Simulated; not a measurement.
# ZrTiGe4: a closer look at a trial structure, part 2 of 4

Aim: for this structure of ZrTiGe4, see whether it has a gap, which orbitals make up the states near it and how charge is shared, tighten the relaxation, test it by its phonons and get its elastic tensor.

DFT PBE, scalar-relativistic, plane waves, PAW.

## (3) Tight relaxation for the response runs, on the response runs' mesh and smearing

input.yaml

```yaml
crystal:
  lattice:
    - [0.0, 4.5262726573, 4.4282583342]
    - [2.591221023, 0.0, 4.4282583342]
    - [2.591221023, 4.5262726573, 0.0]
  atoms:
    - { symbol: Zr, position: [0.25, 0.25, 0.25] }
    - { symbol: Ti, position: [0.0, 0.0, 0.0] }
    - { symbol: Ge, position: [0.6634708338, 0.6634708338, 0.3365291662] }
    - { symbol: Ge, position: [0.3365291662, 0.3365291662, 0.6634708338] }
    - { symbol: Ge, position: [0.5843098971, 0.5843098971, 0.9156901029] }
    - { symbol: Ge, position: [0.9156901029, 0.9156901029, 0.5843098971] }
basis:
  ecutwfc: 420
kpoints:
  mp_grid: { grid: [10, 10, 10] }
hamiltonian:
  xc: pbe
scf:
  occupations: { method: fermi_dirac, width: 0.15 }
output:
  forces: true
  stress: true
  eigenvalues: true
relax:
  adjacent_minimum: "off"
  f_tol: 0.001
  max_steps: 60
  cell: { stress_tol: 0.01 }
```

Command:

```
$ dft run input.yaml --threads 1 --pin off --max-ram 2560MiB --backend cpu --events-out ev --progress --plain --runs-dir out
```

Log:

```text
Warning: RAYON_NUM_THREADS=1 ignored (pool sized by the plan → 1); use --threads N
band count auto-derived: 49 (N_el = 80.0; filled up to band 40; 48 by the electrons, moments and atoms)
Engine: dft, x86_64-unknown-linux-gnu
Pseudopotentials: kind: paw
Pseudopotential: Zr, paw, valence charge 12, recommended cutoff 420 eV (normal), Zr.paw
Pseudopotential: Ti, paw, valence charge 12, recommended cutoff 420 eV (normal), Ti.paw
Pseudopotential: Ge, paw, valence charge 14, recommended cutoff 420 eV (normal), Ge.paw
Functional definition: PBE
  parameter kappa = 0.804
  parameter beta = 0.06672455060314922
  exchange = pbe_x(kappa = kappa, mu = beta*pi^2/3)
  correlation = pbe_c(beta = beta)
Crystal: 6 atoms, lattice volume = 103.874 Å³
Basis set: ecut = 420 eV, 2041 PW (Γ), exchange–correlation on 90×72×72 points (8 copies of the dense FFT grid, shifted against one another)
Bands: 49, of which v1, the nominal top of the filled ones, is band 40 counted from 1 (39 counted from 0)
Symmetry: 4 space group operations
Space group: F222 (ITA 22), of the structure as read, at distance tolerance 4.7e-5 Å
k-points: 171 of 1000 (time reversal used)
Non-local potential: Zr, projectors of the file, l = 0: 3, l = 1: 2, l = 2: 2, l = 3: 2
Non-local potential: Ti, projectors of the file, l = 0: 3, l = 1: 2, l = 2: 3, l = 3: 1
Non-local potential: Ge, projectors of the file, l = 0: 2, l = 1: 2, l = 2: 3, l = 3: 1
PAW form: soft (Blöchl's): semilocal exchange-correlation on the pseudo side does not see the compensation charge
PAW one-centre angular grid: Zr, 590 points (default); XC on 64 Gauss nodes
PAW one-centre angular grid: Ti, 590 points (default); XC on 64 Gauss nodes
PAW one-centre angular grid: Ge, 590 points (default); XC on 64 Gauss nodes
Initial density: superposition of atomic densities (neutral atoms: chi_scale 0, normalization atom), corrected by the library's trained network
Initial wavefunctions: pseudopotential atomic-orbital guess
Functional: x = pbe(κ = 0.804, μ = 0.2195149727645171), c = pbe(β = 0.06672455060314922)
SCF iter   1: F=—  HF=-23866.316229 eV  |F-HF|=—  |Δ(HF+E_count)|=         —  Δρ=4.96e-3  dr2=4.36e-2  ethr=1.77e-3  ⟨swp⟩=5.9  Hψ=34040  notcnv=0
preconditioner: auto → Kerker (q_TF=auto, 2.612 Å⁻¹)  [metal: Δε(μ)=0.018 eV  Ē_g=20.006 eV  σ=0.150 eV  W_gap=0.03  n_scr=34 (ndim 8)  ℏωp=30.5 eV  f_vac=0.000  D(μ)=2.29/eV (n_scr^D=16)]
SCF iter   2: F=—  HF=-23866.314456 eV  |F-HF|=—  |Δ(HF+E_count)|=   1.77e-3  Δρ=2.67e-3  dr2=1.36e-2  ethr=5.45e-5  ⟨swp⟩=1.0  Hψ=9747  notcnv=0
SCF iter   3: F=—  HF=-23866.313738 eV  |F-HF|=—  |Δ(HF+E_count)|=   7.18e-4  Δρ=3.55e-4  dr2=2.27e-4  ethr=1.70e-5  ⟨swp⟩=1.5  Hψ=8511  notcnv=0
SCF iter   4: F=—  HF=-23866.313715 eV  |F-HF|=—  |Δ(HF+E_count)|=   2.34e-5  Δρ=1.21e-4  dr2=1.51e-5  ethr=2.84e-7  ⟨swp⟩=2.0  Hψ=14053  notcnv=0
SCF iter   5: F=—  HF=-23866.313697 eV  |F-HF|=—  |Δ(HF+E_count)|=   1.78e-5  Δρ=5.34e-5  dr2=4.25e-6  ethr=1.89e-8  ⟨swp⟩=2.0  Hψ=14204  notcnv=0
SCF iter   6: F=—  HF=-23866.313696 eV  |F-HF|=—  |Δ(HF+E_count)|=   5.21e-7  Δρ=1.09e-5  dr2=1.83e-7  ethr=5.31e-9  ⟨swp⟩=2.0  Hψ=10244  notcnv=0
SCF iter   7: F=-23866.313696 eV  HF=-23866.313696 eV  |F-HF|=2.29e-9  |Δ(HF+E_count)|=   1.41e-8  Δρ=2.66e-6  dr2=8.10e-9  ethr=1.25e-10  ⟨swp⟩=4.7  Hψ=27158  notcnv=0
SCF 1 converged in 7 iterations: F = -23866.313696 eV  dr2 = 8.10e-9
relax step   1: F+E_penalty+E_count = -23866.31369630 eV  Δ(F+E_penalty+E_count) = +0.000e0 eV  max|allowed force component| = 4.030e-3 eV/Å  Δτ_max = 0.0000 Å  P = +0.220 GPa  Ω = 103.874 Å³  (7 SCF iters, dr2 threshold 1.00e-7 eV, accepted)
Crystal: 6 atoms, lattice volume = 104.335 Å³
Basis set: ecut = 420 eV, 2057 PW (Γ), exchange–correlation on 90×72×72 points (8 copies of the dense FFT grid, shifted against one another)
Initial density: handed on by an earlier stage of this run
Initial wavefunctions: those handed on with the density
iter 1 solved again at ethr=6.46e-7 eV; its pass at ethr=3.10e-3 eV (dr2=5.17e-4 eV) is discarded
SCF iter   1: F=—  HF=-23866.313636 eV  |F-HF|=—  |Δ(HF+E_count)|=         —  Δρ=4.04e-4  dr2=4.73e-4  ethr=6.46e-7  ⟨swp⟩=2.0  Hψ=34568  notcnv=0
preconditioner: auto → Kerker (q_TF=auto, 2.610 Å⁻¹)  [metal: Δε(μ)=0.020 eV  Ē_g=20.036 eV  σ=0.150 eV  W_gap=0.03  n_scr=34 (ndim 8)  ℏωp=30.4 eV  f_vac=0.000  D(μ)=2.29/eV (n_scr^D=16)]
SCF iter   2: F=—  HF=-23866.313572 eV  |F-HF|=—  |Δ(HF+E_count)|=   6.46e-5  Δρ=2.35e-4  dr2=1.66e-4  ethr=5.91e-7  ⟨swp⟩=1.3  Hψ=8448  notcnv=0
SCF iter   3: F=—  HF=-23866.313536 eV  |F-HF|=—  |Δ(HF+E_count)|=   3.56e-5  Δρ=5.81e-5  dr2=4.27e-6  ethr=2.07e-7  ⟨swp⟩=2.0  Hψ=9789  notcnv=0
SCF iter   4: F=—  HF=-23866.313524 eV  |F-HF|=—  |Δ(HF+E_count)|=   1.19e-5  Δρ=2.20e-5  dr2=6.16e-7  ethr=5.34e-9  ⟨swp⟩=2.0  Hψ=13897  notcnv=0
iter 5 did not close the SCF: its close was put off for the readings that it lacked (scf_convergence_deferred on its scf_iter line)
SCF iter   5: F=-23866.313524 eV  HF=-23866.313524 eV  |F-HF|=2.52e-8  |Δ(HF+E_count)|=   1.53e-7  Δρ=5.30e-6  dr2=5.34e-8  ethr=7.70e-10  ⟨swp⟩=2.0  Hψ=15095  notcnv=0
SCF iter   6: F=-23866.313524 eV  HF=-23866.313524 eV  |F-HF|=9.39e-10  |Δ(HF+E_count)|=   8.72e-9  Δρ=1.31e-6  dr2=2.28e-9  ethr=6.67e-11  ⟨swp⟩=2.0  Hψ=25462  notcnv=0
SCF 2 converged in 6 iterations: F = -23866.313524 eV  dr2 = 2.28e-9
relax step   2: F+E_penalty+E_count = -23866.31352403 eV  Δ(F+E_penalty+E_count) = +1.723e-4 eV  max|allowed force component| = 5.091e-3 eV/Å  Δτ_max = 0.0011 Å  P = -0.247 GPa  Ω = 104.335 Å³  energy of the carried Pulay correction = -9.620e-5 eV  (6 SCF iters, dr2 threshold 1.49e-7 eV, rejected (line search))
Crystal: 6 atoms, lattice volume = 104.084 Å³
Basis set: ecut = 420 eV, 2049 PW (Γ), exchange–correlation on 90×72×72 points (8 copies of the dense FFT grid, shifted against one another)
iter 1 solved again at ethr=1.82e-7 eV; its pass at ethr=3.10e-3 eV (dr2=1.46e-4 eV) is discarded
SCF iter   1: F=—  HF=-23866.313840 eV  |F-HF|=—  |Δ(HF+E_count)|=         —  Δρ=2.26e-4  dr2=1.40e-4  ethr=1.82e-7  ⟨swp⟩=2.0  Hψ=34058  notcnv=0
preconditioner: auto → Kerker (q_TF=auto, 2.611 Å⁻¹)  [metal: Δε(μ)=0.019 eV  Ē_g=20.033 eV  σ=0.150 eV  W_gap=0.03  n_scr=34 (ndim 8)  ℏωp=30.5 eV  f_vac=0.000  D(μ)=2.28/eV (n_scr^D=16)]
SCF iter   2: F=—  HF=-23866.313823 eV  |F-HF|=—  |Δ(HF+E_count)|=   1.63e-5  Δρ=1.30e-4  dr2=4.83e-5  ethr=1.75e-7  ⟨swp⟩=1.3  Hψ=8444  notcnv=0
SCF iter   3: F=—  HF=-23866.313807 eV  |F-HF|=—  |Δ(HF+E_count)|=   1.65e-5  Δρ=3.33e-5  dr2=1.45e-6  ethr=6.04e-8  ⟨swp⟩=2.0  Hψ=9744  notcnv=0
SCF iter   4: F=—  HF=-23866.313799 eV  |F-HF|=—  |Δ(HF+E_count)|=   7.78e-6  Δρ=1.19e-5  dr2=1.75e-7  ethr=1.81e-9  ⟨swp⟩=2.0  Hψ=13889  notcnv=0
SCF iter   5: F=—  HF=-23866.313799 eV  |F-HF|=—  |Δ(HF+E_count)|=   4.49e-8  Δρ=2.82e-6  dr2=1.20e-8  ethr=2.19e-10  ⟨swp⟩=2.0  Hψ=15086  notcnv=0
SCF iter   6: F=—  HF=-23866.313799 eV  |F-HF|=—  |Δ(HF+E_count)|=   1.60e-9  Δρ=6.83e-7  dr2=5.94e-10  ethr=1.51e-11  ⟨swp⟩=2.0  Hψ=10424  notcnv=0
SCF iter   7: F=—  HF=-23866.313799 eV  |F-HF|=—  |Δ(HF+E_count)|=  3.64e-11  Δρ=1.58e-7  dr2=3.03e-11  ethr=1.00e-12  ⟨swp⟩=2.3  Hψ=15144  notcnv=0
SCF iter   8: F=—  HF=-23866.313799 eV  |F-HF|=—  |Δ(HF+E_count)|=    0.00e0  Δρ=3.83e-8  dr2=1.28e-12  ethr=1.00e-12  ⟨swp⟩=5.0  Hψ=31856  notcnv=0
SCF iter   9: F=-23866.313799 eV  HF=-23866.313799 eV  |F-HF|=3.64e-12  |Δ(HF+E_count)|=  3.64e-12  Δρ=1.90e-8  dr2=3.36e-13  ethr=1.00e-12  ⟨swp⟩=4.0  Hψ=28450  notcnv=0
SCF 3 converged in 9 iterations: F = -23866.313799 eV  dr2 = 3.36e-13
relax step   3: F+E_penalty+E_count = -23866.31379897 eV  Δ(F+E_penalty+E_count) = -1.027e-4 eV  max|allowed force component| = 6.911e-4 eV/Å  Δτ_max = 0.0005 Å  P = +0.000 GPa  Ω = 104.084 Å³  energy of the carried Pulay correction = -4.385e-5 eV  (9 SCF iters, accepted)
Initial wavefunctions: pseudopotential atomic-orbital guess (no wavefunctions were taken with the density)
iter 1 solved again at ethr=7.48e-9 eV; its pass at ethr=3.10e-3 eV (dr2=5.99e-6 eV) is discarded
SCF iter   1: F=—  HF=-23866.313695 eV  |F-HF|=—  |Δ(HF+E_count)|=         —  Δρ=2.10e-4  dr2=9.46e-7  ethr=7.48e-9  ⟨swp⟩=3.0  Hψ=57182  notcnv=0
preconditioner: auto → Kerker (q_TF=auto, 2.611 Å⁻¹)  [metal: Δε(μ)=0.020 eV  Ē_g=20.037 eV  σ=0.150 eV  W_gap=0.03  n_scr=34 (ndim 8)  ℏωp=30.5 eV  f_vac=0.000  D(μ)=2.28/eV (n_scr^D=16)]
SCF iter   2: F=—  HF=-23866.313801 eV  |F-HF|=—  |Δ(HF+E_count)|=   1.05e-4  Δρ=1.07e-4  dr2=2.44e-7  ethr=1.18e-9  ⟨swp⟩=1.0  Hψ=8380  notcnv=0
SCF iter   3: F=—  HF=-23866.313840 eV  |F-HF|=—  |Δ(HF+E_count)|=   3.92e-5  Δρ=5.67e-7  dr2=1.50e-10  ethr=3.05e-10  ⟨swp⟩=1.0  Hψ=8379  notcnv=0
SCF iter   4: F=—  HF=-23866.313840 eV  |F-HF|=—  |Δ(HF+E_count)|=  3.06e-10  Δρ=1.75e-7  dr2=2.16e-11  ethr=1.00e-12  ⟨swp⟩=2.0  Hψ=14054  notcnv=0
SCF iter   5: F=—  HF=-23866.313840 eV  |F-HF|=—  |Δ(HF+E_count)|=    0.00e0  Δρ=7.50e-8  dr2=4.86e-12  ethr=1.00e-12  ⟨swp⟩=1.0  Hψ=8379  notcnv=0
iter 6 did not close the SCF: its close was put off for the readings that it lacked (scf_convergence_deferred on its scf_iter line)
SCF iter   6: F=-23866.313840 eV  HF=-23866.313840 eV  |F-HF|=0.00e0  |Δ(HF+E_count)|=    0.00e0  Δρ=6.95e-9  dr2=5.63e-14  ethr=1.00e-12  ⟨swp⟩=1.0  Hψ=8379  notcnv=0
iter 7 did not close the SCF: its close was put off for the readings that it lacked (scf_convergence_deferred on its scf_iter line)
SCF iter   7: F=-23866.313840 eV  HF=-23866.313840 eV  |F-HF|=0.00e0  |Δ(HF+E_count)|=  3.64e-12  Δρ=1.88e-9  dr2=4.75e-15  ethr=1.00e-12  ⟨swp⟩=1.0  Hψ=8379  notcnv=0
iter 8 did not close the SCF: its close was put off for the readings that it lacked (scf_convergence_deferred on its scf_iter line)
SCF iter   8: F=-23866.313840 eV  HF=-23866.313840 eV  |F-HF|=7.28e-12  |Δ(HF+E_count)|=  3.64e-12  Δρ=6.41e-10  dr2=4.22e-16  ethr=1.00e-12  ⟨swp⟩=1.0  Hψ=8379  notcnv=0
iter 9 did not close the SCF: its close was put off for the readings that it lacked (scf_convergence_deferred on its scf_iter line)
SCF iter   9: F=-23866.313840 eV  HF=-23866.313840 eV  |F-HF|=0.00e0  |Δ(HF+E_count)|=  7.28e-12  Δρ=2.93e-10  dr2=8.76e-17  ethr=1.00e-12  ⟨swp⟩=1.0  Hψ=8379  notcnv=0
SCF iter  10: F=-23866.313840 eV  HF=-23866.313840 eV  |F-HF|=3.64e-12  |Δ(HF+E_count)|=    0.00e0  Δρ=6.84e-11  dr2=7.92e-18  ethr=1.00e-12  ⟨swp⟩=1.0  Hψ=17442  notcnv=0
SCF 4 converged in 10 iterations: F = -23866.313840 eV  dr2 = 7.92e-18
relax step   4: F+E_penalty+E_count = -23866.31383990 eV  Δ(F+E_penalty+E_count) = -4.093e-5 eV  max|allowed force component| = 6.898e-4 eV/Å  Δτ_max = 0.0000 Å  P = +0.000 GPa  Ω = 104.084 Å³  stress off target by 8.78e-3 GPa  SCF on the basis re-selected at this cell (its energy is not comparable with the rows above)  (10 SCF iters)
basis re-selected at this cell: Δ(F+E_penalty+E_count) = -4.093e-5 eV, ΔP = +0.000 GPa vs the last step (what re-selecting the basis moved, of the pressure what is left beyond the Pulay correction that the steps carried, after the strain that the cell walked since its last selection, with what the two solves' SCF thresholds leave and, on support functions, any second-order correction that the steps lacked; it is no measure of the basis error at this ecutwfc). This SCF's stress stands 8.78e-3 GPa from its target on what of the cell is left free (relax.cell.stress_tol is 1.00e-2 GPa) and its largest allowed force component is 6.90e-4 eV/Å (relax.f_tol is 1.00e-3 eV/Å): within both
SCF converged after 10 iterations
Free energy (F): -23866.313840 eV
Harris-Foulkes:  -23866.313840 eV  (|F-HF|=3.64e-12)
Internal energy: -23866.139119 eV  (E = F + TS)
E sigma→0 (E₀):  -23866.226479 eV
Entropy (-TS):   -0.174721 eV (-29.120 meV/atom)
Fermi energy:    13.459580 eV
--- Per-component energies (eV) ---
  E_band       = -567.135126
  E_kinetic    = 1054.514520
  E_local      = -9634.363083  (includes V_loc(G=0)·N_el)
  E_nonlocal   = 1758.851768
  E_hartree    = 4163.552712
  E_xc         = -565.176413
  E_vxc        = -576.507973  (∫ρ·V_xc dr)
  E_paw        = -12077.899864  (= ΣΔE_a)
  E_vpaw       = -1496.737326  (= ΣTr[D̂ρ^β])
  E_aug_tail   = 0.001544  (compensation charges beyond the density's cutoff)
  E_ewald      = -8565.620303
  E_smearing   = -0.174721  (= −TS)
  E_closure    = -0.000000  (closes the sum)
  Σ components = -23866.313840   (vs F -23866.313840, Δ=0.00e0)
--- Forces (eV/Å), atoms counted from 1 ---
  atom   1  Zr     0.00000000    -0.00000000     0.00000000
  atom   2  Ti     0.00000000    -0.00000000     0.00000000
  atom   3  Ge     0.00000000    -0.00000000    -0.00008611
  atom   4  Ge     0.00000000     0.00000000     0.00008611
  atom   5  Ge     0.00000000     0.00000000     0.00068985
  atom   6  Ge     0.00000000     0.00000000    -0.00068985
  max |Σ_I F_I| component: 8.85e-17 eV/Å
--- Stress (GPa, compression-positive) ---
       -0.005017      -0.000000      -0.000000
       -0.000000       0.008776       0.000000
       -0.000000       0.000000      -0.003304
  P = ⅓ Tr σ = 0.0002 GPa (0.002 kbar)
--- Band table (eV; the first three rows and the last of 171) ---
  k-point 0: bands = ["-43.4306", "-34.9989", "-19.7134", "-19.7095", "-19.6919", "-13.1548", "-13.1407", "-13.1342", "-10.9273", "-10.9072", "-10.8690", "-10.8678", "-10.8415", "-10.8352", "-10.8323", "-10.8305", "-10.8217", "-10.8135", "-10.7930", "-10.7784", "-10.7783", "-10.7776", "-10.7703", "-10.7676", "-10.7606", "-10.7539", "-10.7489", "-10.7196", "1.2020", "6.0046", "6.3059", "8.2455", "8.7189", "9.0311", "9.9716", "11.3489", "11.4984", "11.5189", "12.0082", "12.3472", "12.5615", "15.2617", "15.4976", "15.8736", "16.2296", "17.0182", "17.2204", "17.2959", "17.5855"]
  k-point 1: bands = ["-43.4306", "-34.9989", "-19.7134", "-19.7096", "-19.6920", "-13.1569", "-13.1418", "-13.1330", "-10.9273", "-10.9087", "-10.8673", "-10.8648", "-10.8463", "-10.8379", "-10.8310", "-10.8277", "-10.8228", "-10.8122", "-10.7939", "-10.7801", "-10.7772", "-10.7754", "-10.7710", "-10.7681", "-10.7609", "-10.7514", "-10.7492", "-10.7209", "1.2956", "5.9085", "6.1835", "7.7215", "9.0089", "9.4124", "10.0648", "11.0883", "11.3545", "11.7197", "12.2218", "12.3605", "12.5569", "15.1727", "15.5009", "15.9028", "16.1984", "16.6992", "16.9295", "17.4459", "17.7450"]
  k-point 2: bands = ["-43.4306", "-34.9988", "-19.7134", "-19.7100", "-19.6923", "-13.1624", "-13.1437", "-13.1310", "-10.9266", "-10.9110", "-10.8702", "-10.8597", "-10.8486", "-10.8423", "-10.8311", "-10.8254", "-10.8205", "-10.8095", "-10.7947", "-10.7827", "-10.7765", "-10.7749", "-10.7726", "-10.7660", "-10.7605", "-10.7498", "-10.7470", "-10.7242", "1.5701", "5.6453", "5.8200", "7.2405", "9.1577", "9.7709", "10.3719", "10.8476", "11.5109", "11.8640", "12.3430", "12.4708", "12.8438", "14.9152", "15.4302", "15.7492", "16.1860", "16.3055", "16.7075", "17.3693", "17.9827"]
  k-point 170: bands = ["-43.4306", "-34.9988", "-19.7141", "-19.7097", "-19.6917", "-13.1555", "-13.1393", "-13.1375", "-10.9210", "-10.9193", "-10.8697", "-10.8611", "-10.8576", "-10.8569", "-10.8308", "-10.8260", "-10.8243", "-10.8211", "-10.7843", "-10.7778", "-10.7745", "-10.7738", "-10.7654", "-10.7622", "-10.7597", "-10.7589", "-10.7336", "-10.7329", "2.9276", "2.9526", "6.9684", "6.9749", "9.2367", "9.3392", "11.1350", "11.1394", "11.1530", "11.6956", "12.4887", "12.5883", "14.4610", "14.7956", "15.4370", "15.9780", "16.5583", "16.5609", "16.5871", "16.8020", "18.1687"]
--- Relaxed structure (3 steps of the walk, 2 accepted, 1 SCFs on fresh bases) ---
  F+E_penalty+E_count = -23866.31383990 eV   max|allowed force component| = 6.898e-4 eV/Å   (the final SCF, on the basis selected at the relaxed cell)
  cell:  # Å, volume = 104.0843 Å³
    - [0.0, 4.52883479869092, 4.431924083750944]
    - [2.592843095638322, 0.0, 4.431924083750944]
    - [2.592843095638322, 4.52883479869092, 0.0]
  atoms:
    - { symbol: Zr, position: [0.24999999999999997, 0.25, 0.25] }
    - { symbol: Ti, position: [-1.0201548128151514e-21, -1.0201548128151514e-21, 1.0201548128151514e-21] }
    - { symbol: Ge, position: [0.6634112346791652, 0.6634112346791652, 0.3365887653208348] }
    - { symbol: Ge, position: [0.3365887653208349, 0.33658876532083504, 0.663411234679165] }
    - { symbol: Ge, position: [0.5843594778108985, 0.5843594778108987, 0.9156405221891014] }
    - { symbol: Ge, position: [0.9156405221891011, 0.9156405221891013, 0.5843594778108988] }
```

Run time: 6.4 min. Hardware: 1 thread of Intel Xeon at 2.70GHz, shared host; peak memory 0.91 GiB.

Step by step:

```csv
step,E - E(step 1) (eV/cell),largest force component (eV/Å),pressure (GPa),volume (Å³)
1,0.0000,0.0040,0.22,103.87
2,0.0002,0.0051,-0.25,104.34
3,-0.0001,0.0007,0.00,104.08
4,-0.0001,0.0007,0.00,104.08
```

Step 1 is the start. Step 4 repeats the geometry before it on a plane-wave basis chosen anew for that cell, so its energy need not be comparable with the rows above. Step 2 was tried and not accepted.

Lengths and angles in the start's conventional setting:

|  | before | after | change |
| --- | --- | --- | --- |
| a (Å) | 5.182 | 5.186 | +0.1 % |
| b (Å) | 8.857 | 8.864 | +0.1 % |
| c (Å) | 9.053 | 9.058 | +0.1 % |
| volume (Å³/atom) | 17.31 | 17.35 | +0.2 % |
| shortest distance (Å) | 2.700 | 2.702 | +0.1 % |
| space group (0.01 Å) | F222 | F222 | same |

Forces and stress were held to the start's 4 operations: a distortion of lower symmetry was not tested.

## (4) A further run, with the input changed

input.yaml

```yaml
crystal:
  lattice:
    - [0.0, 4.5288347987, 4.4319240838]
    - [2.5928430956, 0.0, 4.4319240838]
    - [2.5928430956, 4.5288347987, 0.0]
  atoms:
    - { symbol: Zr, position: [0.25, 0.25, 0.25] }
    - { symbol: Ti, position: [0.0, 0.0, 0.0] }
    - { symbol: Ge, position: [0.6634112347, 0.6634112347, 0.3365887653] }
    - { symbol: Ge, position: [0.3365887653, 0.3365887653, 0.6634112347] }
    - { symbol: Ge, position: [0.5843594778, 0.5843594778, 0.9156405222] }
    - { symbol: Ge, position: [0.9156405222, 0.9156405222, 0.5843594778] }
basis:
  ecutwfc: 420
kpoints:
  mp_grid: { grid: [10, 10, 10] }
hamiltonian:
  xc: pbe
scf:
  occupations: { method: fermi_dirac, width: 2.0 }
  max_iter: 80
output:
  forces: true
  eigenvalues: true
  stress: true
```

Command:

```
$ dft run input.yaml --threads 1 --pin off --max-ram 2560MiB --backend cpu --events-out ev --progress --plain --runs-dir out
```

Log, cut to the lines that bear on the results:

```text
Warning: RAYON_NUM_THREADS=1 ignored (pool sized by the plan → 1); use --threads N
band count auto-derived: 101 (N_el = 80.0; filled up to band 40; 48 by the electrons, moments and atoms)
[...]
Pseudopotentials: kind: paw
Pseudopotential: Zr, paw, valence charge 12, recommended cutoff 420 eV (normal), Zr.paw
Pseudopotential: Ti, paw, valence charge 12, recommended cutoff 420 eV (normal), Ti.paw
[...]
  atom   3  Ge     0.00000000     0.00000000    -0.22684091
  atom   4  Ge     0.00000000     0.00000000     0.22684091
  atom   5  Ge     0.00000000     0.00000000     0.08319733
  atom   6  Ge     0.00000000     0.00000000    -0.08319733
[...]
--- Stress (GPa, compression-positive) ---
       29.237094       0.000000       0.000000
        0.000000      38.255989       0.000000
        0.000000       0.000000      24.736761
  P = ⅓ Tr σ = 30.7433 GPa (307.433 kbar)
--- Band table (eV; the first three rows and the last of 171) ---
[...]
```

Wall time 2.8 min (1 thread of Intel Xeon at 2.70GHz, shared host); peak memory 1.6 GiB.

## (5) Checking the result

The run converged and reported no error. It gives a pressure of 31 GPa, far from the sound run.

In the input, scf.occupations.width is 2.0. The width is far wider than usual, so occupations near the Fermi level are blurred and the entropy term grows. A Fermi-Dirac width of 2 eV is an electron temperature of 23200 K.

The way back: set scf.occupations.width to 0.15.

| run | ending | energy change | pressure (GPa) | gap (eV) | force (eV/Å) | cycles | time |
| --- | --- | --- | --- | --- | --- | --- | --- |
| step 3 | converged | 0 | 0.0 | 0.00 | 0.00 | 32 | 6.4 min |
| altered | converged | -166.8 meV/atom (σ→0) | 30.7 | 0.00 | 0.23 | 8 | 2.8 min |

Changing the smearing moves the energy by -166.8 meV/atom (σ→0 values), and the pressure goes from 0.0 to 30.7 GPa and the largest force goes from 0.00 to 0.23 eV/Å.

(Part 2 of 4 ends here.)
